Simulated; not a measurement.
# ZrGa2Se2: one candidate of a structure search, part 2 of 4

Aim: relax a trial structure of ZrGa2Se2 and see where it ends.

DFT PBE, scalar-relativistic, plane waves, PAW. The steps go on from the part before.

### 3 A loose first relaxation

Contents of input.yaml:

```yaml
crystal:
  lattice:
    - [2.94304341, -3.31741018, 0.0]
    - [2.94304341, 3.31741018, 0.0]
    - [0.0, 0.0, 6.88200404]
  atoms:
    - { symbol: Zr, position: [0.0, 0.0, 0.5] }
    - { symbol: Ga, position: [0.0, 0.0, 0.82941991] }
    - { symbol: Ga, position: [0.0, 0.0, 0.17058009] }
    - { symbol: Se, position: [0.0, 0.5, 0.0] }
    - { symbol: Se, position: [0.5, 0.0, 0.0] }
basis:
  ecutwfc: 420
kpoints:
  mp_grid: { grid: [4, 4, 4] }
hamiltonian:
  xc: pbe
scf:
  occupations: { method: gaussian, width: 0.1 }
  lower_state_search: "off"
output:
  forces: true
  stress: true
  eigenvalues: true
relax:
  adjacent_minimum: "off"
  f_tol: 0.04
  max_steps: 70
  cell: { stress_tol: 0.4 }
```

The run is started by

```console
$ dft run input.yaml --threads 1 --pin off --max-ram 2560MiB --backend cpu --events-out ev --progress --plain --runs-dir out
```

The program printed:

```text
Warning: RAYON_NUM_THREADS=1 ignored (pool sized by the plan → 1); use --threads N
Engine: dft, x86_64-unknown-linux-gnu
Pseudopotentials: kind: paw
Pseudopotential: Zr, paw, valence charge 12, recommended cutoff 420 eV (normal), Zr.paw
Pseudopotential: Ga, paw, valence charge 13, recommended cutoff 420 eV (normal), Ga.paw
Pseudopotential: Se, paw, valence charge 16, recommended cutoff 420 eV (normal), Se.paw
Functional definition: PBE
  parameter kappa = 0.804
  parameter beta = 0.06672455060314922
  exchange = pbe_x(kappa = kappa, mu = beta*pi^2/3)
  correlation = pbe_c(beta = beta)
Crystal: 5 atoms, lattice volume = 134.382 Å³
Basis set: ecut = 420 eV, 2641 PW (Γ), exchange–correlation on 60×60×96 points (8 copies of the dense FFT grid, shifted against one another)
Bands: 42, of which v1, the nominal top of the filled ones, is band 35 counted from 1 (34 counted from 0)
Symmetry: 8 space group operations
Space group: Cmmm (ITA 65), of the structure as read, at distance tolerance 5.1e-5 Å
k-points: 21 of 64
Non-local potential: Zr, projectors of the file, l = 0: 3, l = 1: 2, l = 2: 2, l = 3: 2
Non-local potential: Ga, projectors of the file, l = 0: 2, l = 1: 2, l = 2: 3, l = 3: 1
Non-local potential: Se, projectors of the file, l = 0: 2, l = 1: 2, l = 2: 3, l = 3: 1
PAW form: soft (Blöchl's): semilocal exchange-correlation on the pseudo side does not see the compensation charge
PAW one-centre angular grid: Zr, 590 points (default); XC on 64 Gauss nodes
PAW one-centre angular grid: Ga, 590 points (default); XC on 64 Gauss nodes
PAW one-centre angular grid: Se, 590 points (default); XC on 64 Gauss nodes
Initial density: superposition of atomic densities (neutral atoms: chi_scale 0, normalization atom), corrected by the library's trained network
Initial wavefunctions: pseudopotential atomic-orbital guess
Functional: x = pbe(κ = 0.804, μ = 0.2195149727645171), c = pbe(β = 0.06672455060314922)
SCF iter   1: F=—  HF=-22680.861820 eV  |F-HF|=—  |Δ(HF+E_count)|=         —  Δρ=1.84e-2  dr2=1.20e0  ethr=1.77e-3  ⟨swp⟩=6.3  Hψ=3386  notcnv=0
preconditioner: auto → LDOS  [metal: Δε(μ)=0.031 eV  Ē_g=11.812 eV  σ=0.100 eV  W_gap=0.17  n_scr=36 (ndim 8)  ℏωp=20.8 eV  f_vac=0.156  D(μ)=5.79/eV (n_scr^D=42)  β→1.0]
SCF iter   2: F=—  HF=-22680.705992 eV  |F-HF|=—  |Δ(HF+E_count)|=   1.56e-1  Δρ=1.09e-2  dr2=1.33e-1  ethr=1.71e-3  ⟨swp⟩=2.3  Hψ=1910  notcnv=0  defer=25
SCF iter   3: F=—  HF=-22680.683483 eV  |F-HF|=—  |Δ(HF+E_count)|=   2.25e-2  Δρ=3.26e-3  dr2=2.36e-2  ethr=1.90e-4  ⟨swp⟩=2.0  Hψ=1711  notcnv=0  defer=25
SCF iter   4: F=—  HF=-22680.682577 eV  |F-HF|=—  |Δ(HF+E_count)|=   9.06e-4  Δρ=1.79e-3  dr2=1.09e-2  ethr=3.38e-5  ⟨swp⟩=2.0  Hψ=1260  notcnv=0  defer=25
SCF iter   5: F=—  HF=-22680.680964 eV  |F-HF|=—  |Δ(HF+E_count)|=   1.61e-3  Δρ=6.58e-4  dr2=5.73e-4  ethr=1.55e-5  ⟨swp⟩=2.0  Hψ=1290  notcnv=0  defer=25
SCF iter   6: F=—  HF=-22680.681045 eV  |F-HF|=—  |Δ(HF+E_count)|=   8.12e-5  Δρ=2.07e-4  dr2=7.23e-5  ethr=8.19e-7  ⟨swp⟩=2.0  Hψ=1335  notcnv=0  defer=25
SCF iter   7: F=—  HF=-22680.680977 eV  |F-HF|=—  |Δ(HF+E_count)|=   6.75e-5  Δρ=7.02e-5  dr2=1.22e-5  ethr=1.03e-7  ⟨swp⟩=2.0  Hψ=1323  notcnv=0  defer=25
SCF iter   8: F=—  HF=-22680.680982 eV  |F-HF|=—  |Δ(HF+E_count)|=   4.21e-6  Δρ=1.69e-5  dr2=4.70e-7  ethr=1.74e-8  ⟨swp⟩=2.0  Hψ=1043  notcnv=0  defer=25
SCF iter   9: F=-22680.680982 eV  HF=-22680.680982 eV  |F-HF|=4.77e-9  |Δ(HF+E_count)|=   6.07e-7  Δρ=4.14e-6  dr2=4.41e-8  ethr=1.43e-10  ⟨swp⟩=9.6  Hψ=3826  notcnv=0
SCF 1 converged in 9 iterations: F = -22680.680982 eV  dr2 = 4.41e-8
relax step   1: F+E_penalty+E_count = -22680.68098215 eV  Δ(F+E_penalty+E_count) = +0.000e0 eV  max|allowed force component| = 1.184e0 eV/Å  Δτ_max = 0.0000 Å  P = +19.341 GPa  Ω = 134.382 Å³  (9 SCF iters, dr2 threshold 1.00e-7 eV, accepted)
Crystal: 5 atoms, lattice volume = 144.649 Å³
Basis set: ecut = 420 eV, 2827 PW (Γ), exchange–correlation on 60×60×96 points (8 copies of the dense FFT grid, shifted against one another)
Initial density: handed on by an earlier stage of this run
Initial wavefunctions: those handed on with the density
SCF iter   1: F=—  HF=-22682.498820 eV  |F-HF|=—  |Δ(HF+E_count)|=         —  Δρ=2.20e-2  dr2=3.55e0  ethr=3.10e-3  ⟨swp⟩=6.9  Hψ=3156  notcnv=0
preconditioner: auto → LDOS  [metal: Δε(μ)=0.033 eV  Ē_g=11.454 eV  σ=0.100 eV  W_gap=0.18  n_scr=36 (ndim 8)  ℏωp=20.0 eV  f_vac=0.157  D(μ)=7.28/eV (n_scr^D=70)  β→1.0]
SCF iter   2: F=—  HF=-22682.226314 eV  |F-HF|=—  |Δ(HF+E_count)|=   2.73e-1  Δρ=6.86e-3  dr2=1.03e-1  ethr=3.10e-3  ⟨swp⟩=2.2  Hψ=1177  notcnv=0  defer=21
SCF iter   3: F=—  HF=-22682.221509 eV  |F-HF|=—  |Δ(HF+E_count)|=   4.80e-3  Δρ=5.03e-3  dr2=1.13e-1  ethr=1.47e-4  ⟨swp⟩=2.6  Hψ=1735  notcnv=0  defer=20
SCF iter   4: F=—  HF=-22682.203149 eV  |F-HF|=—  |Δ(HF+E_count)|=   1.84e-2  Δρ=1.31e-3  dr2=3.07e-3  ethr=1.47e-4  ⟨swp⟩=2.0  Hψ=1463  notcnv=0  defer=19
SCF iter   5: F=—  HF=-22682.202647 eV  |F-HF|=—  |Δ(HF+E_count)|=   5.01e-4  Δρ=9.22e-4  dr2=1.41e-3  ethr=4.39e-6  ⟨swp⟩=2.1  Hψ=1675  notcnv=0  defer=18
SCF iter   6: F=—  HF=-22682.202142 eV  |F-HF|=—  |Δ(HF+E_count)|=   5.06e-4  Δρ=2.79e-4  dr2=2.59e-4  ethr=2.01e-6  ⟨swp⟩=2.0  Hψ=1261  notcnv=0  defer=18
SCF iter   7: F=—  HF=-22682.202093 eV  |F-HF|=—  |Δ(HF+E_count)|=   4.86e-5  Δρ=1.21e-4  dr2=4.63e-5  ethr=3.71e-7  ⟨swp⟩=2.1  Hψ=1145  notcnv=0  defer=18
SCF iter   8: F=—  HF=-22682.202088 eV  |F-HF|=—  |Δ(HF+E_count)|=   4.54e-6  Δρ=4.78e-5  dr2=5.69e-6  ethr=6.62e-8  ⟨swp⟩=2.0  Hψ=1541  notcnv=0  defer=18
SCF iter   9: F=—  HF=-22682.202088 eV  |F-HF|=—  |Δ(HF+E_count)|=   1.89e-7  Δρ=1.72e-5  dr2=1.25e-6  ethr=8.13e-9  ⟨swp⟩=2.0  Hψ=1584  notcnv=0  defer=18
SCF iter  10: F=-22682.202088 eV  HF=-22682.202088 eV  |F-HF|=8.72e-9  |Δ(HF+E_count)|=   8.57e-8  Δρ=5.89e-6  dr2=5.78e-8  ethr=7.14e-10  ⟨swp⟩=8.0  Hψ=3682  notcnv=0
SCF 2 converged in 10 iterations: F = -22682.202088 eV  dr2 = 5.78e-8
relax step   2: F+E_penalty+E_count = -22682.20208826 eV  Δ(F+E_penalty+E_count) = -1.521e0 eV  max|allowed force component| = 4.957e-3 eV/Å  Δτ_max = 0.0248 Å  P = +12.314 GPa  Ω = 144.649 Å³  energy of the carried Pulay correction = -1.716e-3 eV  (10 SCF iters, dr2 threshold 5.00e-7 eV, accepted)
Crystal: 5 atoms, lattice volume = 154.094 Å³
Basis set: ecut = 420 eV, 3015 PW (Γ), exchange–correlation on 60×60×96 points (8 copies of the dense FFT grid, shifted against one another)
iter 1 solved again at ethr=1.68e-3 eV; its pass at ethr=3.10e-3 eV (dr2=1.18e0 eV) is discarded
SCF iter   1: F=—  HF=-22683.294305 eV  |F-HF|=—  |Δ(HF+E_count)|=         —  Δρ=1.33e-2  dr2=1.18e0  ethr=1.68e-3  ⟨swp⟩=1.0  Hψ=4510  notcnv=0
preconditioner: auto → LDOS  [metal: Δε(μ)=0.013 eV  Ē_g=11.138 eV  σ=0.100 eV  W_gap=0.07  n_scr=36 (ndim 8)  ℏωp=19.4 eV  f_vac=0.160  D(μ)=8.28/eV (n_scr^D=82)  β→1.0]
SCF iter   2: F=—  HF=-22683.185729 eV  |F-HF|=—  |Δ(HF+E_count)|=   1.09e-1  Δρ=5.39e-3  dr2=4.03e-2  ethr=1.68e-3  ⟨swp⟩=2.4  Hψ=1117  notcnv=0
SCF iter   3: F=—  HF=-22683.182544 eV  |F-HF|=—  |Δ(HF+E_count)|=   3.18e-3  Δρ=3.37e-3  dr2=2.78e-2  ethr=5.76e-5  ⟨swp⟩=2.0  Hψ=1915  notcnv=0  defer=9
SCF iter   4: F=—  HF=-22683.174515 eV  |F-HF|=—  |Δ(HF+E_count)|=   8.03e-3  Δρ=7.15e-4  dr2=1.01e-3  ethr=3.97e-5  ⟨swp⟩=2.0  Hψ=1580  notcnv=0  defer=9
SCF iter   5: F=—  HF=-22683.174302 eV  |F-HF|=—  |Δ(HF+E_count)|=   2.14e-4  Δρ=4.03e-4  dr2=4.01e-4  ethr=1.44e-6  ⟨swp⟩=2.8  Hψ=1873  notcnv=0  defer=9
SCF iter   6: F=—  HF=-22683.174289 eV  |F-HF|=—  |Δ(HF+E_count)|=   1.30e-5  Δρ=1.68e-4  dr2=1.05e-4  ethr=5.73e-7  ⟨swp⟩=2.0  Hψ=1312  notcnv=0  defer=9
SCF iter   7: F=—  HF=-22683.174286 eV  |F-HF|=—  |Δ(HF+E_count)|=   2.56e-6  Δρ=8.94e-5  dr2=3.12e-5  ethr=1.51e-7  ⟨swp⟩=2.0  Hψ=918  notcnv=0  defer=9
SCF iter   8: F=—  HF=-22683.174285 eV  |F-HF|=—  |Δ(HF+E_count)|=   1.58e-6  Δρ=3.90e-5  dr2=5.03e-6  ethr=4.46e-8  ⟨swp⟩=2.1  Hψ=1065  notcnv=0  defer=8
SCF iter   9: F=—  HF=-22683.174285 eV  |F-HF|=—  |Δ(HF+E_count)|=   6.54e-8  Δρ=1.83e-5  dr2=9.64e-7  ethr=7.19e-9  ⟨swp⟩=2.6  Hψ=1507  notcnv=0  defer=8
SCF iter  10: F=-22683.174285 eV  HF=-22683.174285 eV  |F-HF|=4.09e-8  |Δ(HF+E_count)|=   2.00e-8  Δρ=5.87e-6  dr2=7.65e-8  ethr=7.14e-10  ⟨swp⟩=7.1  Hψ=3735  notcnv=0
SCF 3 converged in 10 iterations: F = -22683.174285 eV  dr2 = 7.65e-8
relax step   3: F+E_penalty+E_count = -22683.17428457 eV  Δ(F+E_penalty+E_count) = -9.722e-1 eV  max|allowed force component| = 9.480e-2 eV/Å  Δτ_max = 0.0097 Å  P = +7.316 GPa  Ω = 154.094 Å³  energy of the carried Pulay correction = -3.187e-3 eV  (10 SCF iters, dr2 threshold 5.00e-7 eV, accepted)
[... from here on, the SCF cycles and remarks between the steps are left out ...]
relax step   4: F+E_penalty+E_count = -22683.77901007 eV  Δ(F+E_penalty+E_count) = -6.047e-1 eV  max|allowed force component| = 4.830e-2 eV/Å  Δτ_max = 0.0185 Å  P = +3.729 GPa  Ω = 161.768 Å³  energy of the carried Pulay correction = -4.314e-3 eV  (10 SCF iters, dr2 threshold 5.00e-7 eV, accepted)
relax step   5: F+E_penalty+E_count = -22684.11992531 eV  Δ(F+E_penalty+E_count) = -3.409e-1 eV  max|allowed force component| = 9.352e-2 eV/Å  Δτ_max = 0.0165 Å  P = +1.247 GPa  Ω = 166.574 Å³  energy of the carried Pulay correction = -4.990e-3 eV  (9 SCF iters, dr2 threshold 5.00e-7 eV, accepted)
relax step   6: F+E_penalty+E_count = -22684.37273564 eV  Δ(F+E_penalty+E_count) = -2.528e-1 eV  max|allowed force component| = 2.761e-1 eV/Å  Δτ_max = 0.0439 Å  P = -0.346 GPa  Ω = 165.214 Å³  energy of the carried Pulay correction = -4.801e-3 eV  (11 SCF iters, dr2 threshold 5.00e-7 eV, accepted)
relax step   7: F+E_penalty+E_count = -22684.61587047 eV  Δ(F+E_penalty+E_count) = -2.431e-1 eV  max|allowed force component| = 1.740e-1 eV/Å  Δτ_max = 0.0450 Å  P = -0.766 GPa  Ω = 160.265 Å³  energy of the carried Pulay correction = -4.097e-3 eV  (9 SCF iters, dr2 threshold 5.00e-7 eV, accepted)
relax step   8: F+E_penalty+E_count = -22684.59835169 eV  Δ(F+E_penalty+E_count) = +1.752e-2 eV  max|allowed force component| = 2.937e-1 eV/Å  Δτ_max = 0.0658 Å  P = +0.712 GPa  Ω = 150.728 Å³  energy of the carried Pulay correction = -2.674e-3 eV  (9 SCF iters, dr2 threshold 5.00e-7 eV, rejected (line search))
relax step   9: F+E_penalty+E_count = -22684.66284227 eV  Δ(F+E_penalty+E_count) = -4.697e-2 eV  max|allowed force component| = 7.515e-2 eV/Å  Δτ_max = 0.0339 Å  P = -0.351 GPa  Ω = 155.469 Å³  energy of the carried Pulay correction = -3.393e-3 eV  (10 SCF iters, accepted)
relax step  10: F+E_penalty+E_count = -22684.66475675 eV  Δ(F+E_penalty+E_count) = -1.914e-3 eV  max|allowed force component| = 1.462e-3 eV/Å  Δτ_max = 0.0044 Å  P = -0.105 GPa  Ω = 154.650 Å³  energy of the carried Pulay correction = -3.270e-3 eV  (6 SCF iters, dr2 threshold 5.00e-7 eV, accepted)
relax step  11: F+E_penalty+E_count = -22684.82297346 eV  Δ(F+E_penalty+E_count) = -1.582e-1 eV  max|allowed force component| = 3.389e-2 eV/Å  Δτ_max = 0.0000 Å  P = +1.189 GPa  Ω = 154.650 Å³  stress off target by 3.40e0 GPa  SCF on the basis re-selected at this cell (its energy is not comparable with the rows above)  (10 SCF iters)
relax step  12: F+E_penalty+E_count = -22684.87363604 eV  Δ(F+E_penalty+E_count) = -5.066e-2 eV  max|allowed force component| = 7.921e-2 eV/Å  Δτ_max = 0.0099 Å  P = +0.019 GPa  Ω = 157.544 Å³  energy of the carried Pulay correction = -3.153e-4 eV  (8 SCF iters, dr2 threshold 5.00e-7 eV, accepted)
relax step  13: F+E_penalty+E_count = -22684.87584261 eV  Δ(F+E_penalty+E_count) = -2.207e-3 eV  max|allowed force component| = 1.018e-3 eV/Å  Δτ_max = 0.0132 Å  P = -0.111 GPa  Ω = 157.288 Å³  energy of the carried Pulay correction = -2.780e-4 eV  (7 SCF iters, dr2 threshold 3.92e-7 eV, accepted)
Basis set: ecut = 420 eV, 3029 PW (Γ), exchange–correlation on 60×60×128 points (8 copies of the dense FFT grid, shifted against one another)
iter 1 solved again at ethr=1.17e-7 eV; its pass at ethr=3.10e-3 eV (dr2=8.17e-5 eV) is discarded
SCF iter   1: F=—  HF=-22684.865602 eV  |F-HF|=—  |Δ(HF+E_count)|=         —  Δρ=5.19e-4  dr2=3.44e-5  ethr=1.17e-7  ⟨swp⟩=3.0  Hψ=5603  notcnv=0
preconditioner: auto → LDOS  [metal: Δε(μ)=0.038 eV  Ē_g=11.238 eV  σ=0.100 eV  W_gap=0.21  n_scr=36 (ndim 8)  ℏωp=19.2 eV  f_vac=0.092  D(μ)=9.05/eV (n_scr^D=96)  β→1.0]
SCF iter   2: F=—  HF=-22684.876107 eV  |F-HF|=—  |Δ(HF+E_count)|=   1.05e-2  Δρ=4.97e-5  dr2=9.19e-6  ethr=4.91e-8  ⟨swp⟩=3.0  Hψ=1259  notcnv=0
SCF iter   3: F=—  HF=-22684.876101 eV  |F-HF|=—  |Δ(HF+E_count)|=   6.21e-6  Δρ=2.81e-5  dr2=1.72e-6  ethr=1.31e-8  ⟨swp⟩=2.0  Hψ=1062  notcnv=0
SCF iter   4: F=—  HF=-22684.876110 eV  |F-HF|=—  |Δ(HF+E_count)|=   8.65e-6  Δρ=1.54e-5  dr2=1.14e-6  ethr=2.45e-9  ⟨swp⟩=2.0  Hψ=997  notcnv=0
SCF iter   5: F=—  HF=-22684.876110 eV  |F-HF|=—  |Δ(HF+E_count)|=   6.80e-7  Δρ=8.27e-6  dr2=2.78e-7  ethr=1.62e-9  ⟨swp⟩=2.0  Hψ=958  notcnv=0
SCF iter   6: F=—  HF=-22684.876111 eV  |F-HF|=—  |Δ(HF+E_count)|=   7.87e-8  Δρ=3.92e-6  dr2=6.65e-8  ethr=3.97e-10  ⟨swp⟩=2.0  Hψ=1321  notcnv=0
SCF iter   7: F=—  HF=-22684.876111 eV  |F-HF|=—  |Δ(HF+E_count)|=   8.74e-9  Δρ=1.84e-6  dr2=1.23e-8  ethr=9.50e-11  ⟨swp⟩=2.0  Hψ=1324  notcnv=0
SCF iter   8: F=-22684.876111 eV  HF=-22684.876111 eV  |F-HF|=4.89e-9  |Δ(HF+E_count)|=   2.42e-9  Δρ=6.41e-7  dr2=7.12e-10  ethr=4.57e-12  ⟨swp⟩=2.9  Hψ=3225  notcnv=0
SCF 14 converged in 8 iterations: F = -22684.876111 eV  dr2 = 7.12e-10
relax step  14: F+E_penalty+E_count = -22684.87611051 eV  Δ(F+E_penalty+E_count) = -2.679e-4 eV  max|allowed force component| = 9.632e-4 eV/Å  Δτ_max = 0.0000 Å  P = -0.114 GPa  Ω = 157.288 Å³  stress off target by 1.65e-1 GPa  SCF on the basis re-selected at this cell (its energy is not comparable with the rows above)  (8 SCF iters)
basis re-selected at this cell: Δ(F+E_penalty+E_count) = -2.679e-4 eV, ΔP = -0.003 GPa vs the last step (what re-selecting the basis moved, of the pressure what is left beyond the Pulay correction that the steps carried, after the strain that the cell walked since its last selection, with what the two solves' SCF thresholds leave and, on support functions, any second-order correction that the steps lacked; it is no measure of the basis error at this ecutwfc). The dense FFT grid was sized anew with the basis: this SCF ran on 30×30×64 points, the steps before it on 30×30×60, so part of this shift can come from that change (see relax.cell in the input reference). This SCF's stress stands 1.65e-1 GPa from its target on what of the cell is left free (relax.cell.stress_tol is 4.00e-1 GPa) and its largest allowed force component is 9.63e-4 eV/Å (relax.f_tol is 4.00e-2 eV/Å): within both
SCF converged after 8 iterations
Free energy (F): -22684.876111 eV
Harris-Foulkes:  -22684.876111 eV  (|F-HF|=4.89e-9)
Internal energy: -22684.830957 eV  (E = F + TS)
E sigma→0 (E₀):  -22684.853534 eV
Entropy (-TS):   -0.045154 eV (-9.031 meV/atom)
Fermi energy:    6.084510 eV
--- Per-component energies (eV) ---
  E_band       = -1213.847972
  E_kinetic    = 790.987962
  E_local      = -13969.394604  (includes V_loc(G=0)·N_el)
  E_nonlocal   = -264.523395
  E_hartree    = 6589.284591
  E_xc         = -503.754324
  E_vxc        = -496.461846  (∫ρ·V_xc dr)
  E_paw        = -10747.128815  (= ΣΔE_a)
  E_vpaw       = -453.025577  (= ΣTr[D̂ρ^β])
  E_aug_tail   = -0.001360  (compensation charges beyond the density's cutoff)
  E_ewald      = -4580.301011
  E_smearing   = -0.045154  (= −TS)
  E_closure    = 0.000000  (closes the sum)
  Σ components = -22684.876111   (vs F -22684.876111, Δ=0.00e0)
--- Forces (eV/Å), atoms counted from 1 ---
  atom   1  Zr    -0.00000000     0.00000000     0.00000000
  atom   2  Ga     0.00000000     0.00000000     0.00096319
  atom   3  Ga     0.00000000     0.00000000    -0.00096319
  atom   4  Se     0.00000000    -0.00000000     0.00000000
  atom   5  Se     0.00000000     0.00000000     0.00000000
  max |Σ_I F_I| component: 6.31e-30 eV/Å
--- Stress (GPa, compression-positive) ---
       -0.165378       0.000000       0.000000
        0.000000      -0.061145       0.000000
        0.000000       0.000000      -0.115391
  P = ⅓ Tr σ = -0.1140 GPa (-1.140 kbar)
--- Band table (eV; the first three rows and the last of 21) ---
  k-point 0: bands = ["-44.0954", "-42.1401", "-42.0857", "-42.0822", "-42.0712", "-42.0687", "-42.0485", "-41.9512", "-41.9506", "-41.9494", "-41.9461", "-22.1336", "-22.0396", "-21.9709", "-9.4799", "-8.8524", "-8.8319", "-8.8198", "-8.8099", "-8.8072", "-8.7962", "-8.7931", "-8.7839", "-8.7729", "-8.7637", "-4.8129", "-1.2781", "-0.1926", "0.7971", "2.6662", "4.4402", "4.6004", "4.6127", "5.1976", "5.8187", "5.9729", "6.5652", "6.6977", "7.2913", "8.9884", "9.2373", "9.3040"]
  k-point 1: bands = ["-44.0954", "-42.1401", "-42.0858", "-42.0822", "-42.0712", "-42.0687", "-42.0485", "-41.9512", "-41.9506", "-41.9494", "-41.9461", "-22.1336", "-22.0396", "-21.9709", "-9.4787", "-8.8524", "-8.8326", "-8.8198", "-8.8079", "-8.8069", "-8.7955", "-8.7933", "-8.7832", "-8.7798", "-8.7605", "-4.8129", "-1.3505", "-0.1932", "1.0811", "2.6620", "3.6572", "4.6081", "4.8358", "5.1885", "5.9871", "6.1487", "6.6612", "6.8019", "7.2916", "8.6054", "8.8137", "9.1549"]
  k-point 2: bands = ["-44.0954", "-42.1401", "-42.0857", "-42.0822", "-42.0712", "-42.0687", "-42.0485", "-41.9512", "-41.9506", "-41.9494", "-41.9461", "-22.1336", "-22.0396", "-21.9709", "-9.4776", "-8.8523", "-8.8332", "-8.8198", "-8.8086", "-8.8020", "-8.7949", "-8.7941", "-8.7866", "-8.7825", "-8.7588", "-4.8129", "-1.4144", "-0.1938", "1.4529", "2.6578", "3.0646", "4.6036", "4.8766", "5.1796", "6.0012", "6.3702", "6.7773", "6.9339", "7.2918", "8.2791", "8.4650", "9.2083"]
  k-point 20: bands = ["-44.0935", "-42.1393", "-42.0859", "-42.0828", "-42.0698", "-42.0686", "-42.0497", "-41.9515", "-41.9490", "-41.9485", "-41.9482", "-22.1497", "-22.0681", "-21.9668", "-9.1619", "-8.8609", "-8.8135", "-8.8084", "-8.8027", "-8.7982", "-8.7981", "-8.7934", "-8.7898", "-8.7809", "-7.9581", "-5.7333", "-2.6419", "0.1420", "0.9135", "1.5850", "3.4143", "3.9432", "5.4990", "5.7544", "5.9130", "6.0270", "7.2165", "7.3701", "7.7729", "8.8305", "8.8726", "9.0303"]
--- Relaxed structure (12 steps of the walk, 11 accepted, 2 SCFs on fresh bases) ---
  F+E_penalty+E_count = -22684.87611051 eV   max|allowed force component| = 9.632e-4 eV/Å   (the final SCF, on the basis selected at the relaxed cell)
  cell:  # Å, volume = 157.2881 Å³
    - [2.606555274218274, -3.2988026966089286, 0.0]
    - [2.606555274218274, 3.2988026966089286, 0.0]
    - [0.0, 0.0, 9.146242572269871]
  atoms:
    - { symbol: Zr, position: [-4.6608922476913266e-36, 4.047391503282314e-36, 0.5] }
    - { symbol: Ga, position: [-3.8275620535101713e-35, -2.956733678412807e-35, 0.8059601856730925] }
    - { symbol: Ga, position: [-2.4983104406239814e-35, -1.6274820655266175e-35, 0.19403981432690753] }
    - { symbol: Se, position: [0.0, 0.5, 0.0] }
    - { symbol: Se, position: [0.5, 0.0, 0.0] }
```

It took 1.8 min on 1 thread of Intel Xeon Platinum 8375C at 2.90GHz (Ice Lake), shared host; peak memory 0.53 GiB.

Relaxation path:

| step | E - E(step 1) (eV/cell) | largest force component (eV/Å) | pressure (GPa) | volume (Å³) |
| --- | --- | --- | --- | --- |
| 1 | 0.0000 | 1.1842 | 19.34 | 134.38 |
| 2 | -1.5211 | 0.0050 | 12.31 | 144.65 |
| 3 | -2.4933 | 0.0948 | 7.32 | 154.09 |
| 4 | -3.0980 | 0.0483 | 3.73 | 161.77 |
| 5 | -3.4389 | 0.0935 | 1.25 | 166.57 |
| 6 | -3.6918 | 0.2761 | -0.35 | 165.21 |
| 7 | -3.9349 | 0.1740 | -0.77 | 160.27 |
| 8 | -3.9174 | 0.2937 | 0.71 | 150.73 |
| 9 | -3.9819 | 0.0751 | -0.35 | 155.47 |
| 10 | -3.9838 | 0.0015 | -0.11 | 154.65 |
| 11 | -4.1420 | 0.0339 | 1.19 | 154.65 |
| 12 | -4.1927 | 0.0792 | 0.02 | 157.54 |
| 13 | -4.1949 | 0.0010 | -0.11 | 157.29 |
| 14 | -4.1951 | 0.0010 | -0.11 | 157.29 |

Step 1 is the start. Steps 11, 14 each repeat the geometry before them on a plane-wave basis chosen anew, so the energy can jump there without any move. Step 8 was tried and not accepted.

Lengths and angles in the start's conventional setting:

|  | before | after | change |
| --- | --- | --- | --- |
| a (Å) | 5.886 | 5.213 | -11.4 % |
| b (Å) | 6.635 | 6.598 | -0.6 % |
| c (Å) | 6.882 | 9.146 | +32.9 % |
| volume (Å³/atom) | 26.88 | 31.46 | +17.0 % |
| shortest distance (Å) | 2.267 | 2.607 | +15.0 % |
| space group (0.01 Å) | Cmmm | Cmmm | same |

Forces and stress were held to the start's 8 operations: a distortion of lower symmetry was not tested.

(Part 2 of 4 ends here.)
